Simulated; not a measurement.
# C4H12O4: the cost of one run

Program: an electronic-structure code. Level of theory: the levels named in each step. These are calculated values, not measurements.

## Step 1: The starting structure

Bond lengths (14 of 18 bonds, heavy atoms first): O1–C2 1.406 Å, C2–C3 1.544 Å, C3–O4 1.412 Å, O5–C6 1.413 Å, C6–C7 1.541 Å, C7–O8 1.405 Å, O1–H9 0.975 Å, C2–H10 1.096 Å, C2–H11 1.093 Å, C3–H12 1.097 Å, C3–H13 1.091 Å, O4–H14 0.969 Å, O5–H15 0.968 Å, C6–H16 1.097 Å. Angles (14 of 28 angles, heavy atoms first): O1–C2–C3 111.0°, C2–C3–O4 111.1°, O5–C6–C7 111.3°, C6–C7–O8 111.2°, O1–C2–H10 110.6°, O1–C2–H11 107.4°, C3–C2–H10 110.2°, C3–C2–H11 109.1°, C2–O1–H9 108.6°, C2–C3–H12 109.6°, C2–C3–H13 110.7°, O4–C3–H12 109.3°, O4–C3–H13 107.0°, C3–O4–H14 105.9°.

Coordinates:

```xyz
20

O    -0.5600   -1.6609   -1.4495
C     0.6985   -1.0830   -1.6913
C     0.5596    0.4066   -2.0722
O    -0.4044    1.0494   -1.2651
O    -1.1061   -0.6150    1.1439
C    -0.1283   -0.5086    2.1579
C     0.9180    0.5699    1.8151
O     0.3022    1.7600    1.3916
H    -0.8214   -1.4629   -0.5319
H     1.3469   -1.1908   -0.8140
H     1.1509   -1.6241   -2.5256
H     0.2657    0.4909   -3.1253
H     1.5034    0.9329   -1.9228
H    -1.2091    0.5145   -1.3370
H    -1.4784    0.2722    1.0369
H    -0.6143   -0.2579    3.1086
H     0.3443   -1.4878    2.2471
H     1.6080    0.1961    1.0486
H     1.4924    0.8036    2.7144
H     0.0769    1.6743    0.4475
```

## Step 2: A rough first relaxation, PBE-D4/def2-SVP

File input.yaml:

```yaml
crystal:
  periodic: [false, false, false]
  atoms:
    - { symbol: O, position_ang: [-0.55998, -1.66091, -1.44952] }
    - { symbol: C, position_ang: [0.6985, -1.08296, -1.69129] }
    - { symbol: C, position_ang: [0.55962, 0.40659, -2.07222] }
    - { symbol: O, position_ang: [-0.40438, 1.04945, -1.26511] }
    - { symbol: O, position_ang: [-1.10606, -0.61501, 1.14394] }
    - { symbol: C, position_ang: [-0.12826, -0.50863, 2.15792] }
    - { symbol: C, position_ang: [0.91798, 0.56989, 1.81513] }
    - { symbol: O, position_ang: [0.30221, 1.75999, 1.39157] }
    - { symbol: H, position_ang: [-0.82142, -1.46287, -0.53187] }
    - { symbol: H, position_ang: [1.34689, -1.19082, -0.81399] }
    - { symbol: H, position_ang: [1.15092, -1.62413, -2.52561] }
    - { symbol: H, position_ang: [0.26573, 0.4909, -3.12533] }
    - { symbol: H, position_ang: [1.50342, 0.93291, -1.92283] }
    - { symbol: H, position_ang: [-1.20909, 0.51451, -1.33701] }
    - { symbol: H, position_ang: [-1.47835, 0.27225, 1.03686] }
    - { symbol: H, position_ang: [-0.6143, -0.25789, 3.10861] }
    - { symbol: H, position_ang: [0.34432, -1.4878, 2.24715] }
    - { symbol: H, position_ang: [1.60796, 0.19614, 1.04856] }
    - { symbol: H, position_ang: [1.49241, 0.80361, 2.71436] }
    - { symbol: H, position_ang: [0.0769, 1.67434, 0.44748] }
magnetization:
  spin_polarized: true
  initial_magnetization: 1
total_charge: 1
basis:
  gaussian: { orbitals: def2-SVP }
hamiltonian:
  xc: pbe
  dispersion: d4
relax:
  f_tol: 0.03
  max_steps: 200
```

Launch:

```bash
$ dft run input.yaml --threads 8 --pin off --max-ram 22528MiB --backend cpu --events-out ev --progress --plain --runs-dir out
```

**Question.** How long does this run take on 8 threads of Intel Xeon at 2.50GHz (Skylake/Cascade Lake), shared host, and how much memory does it need?

About 2.4 min, with a peak of 0.4 GiB.
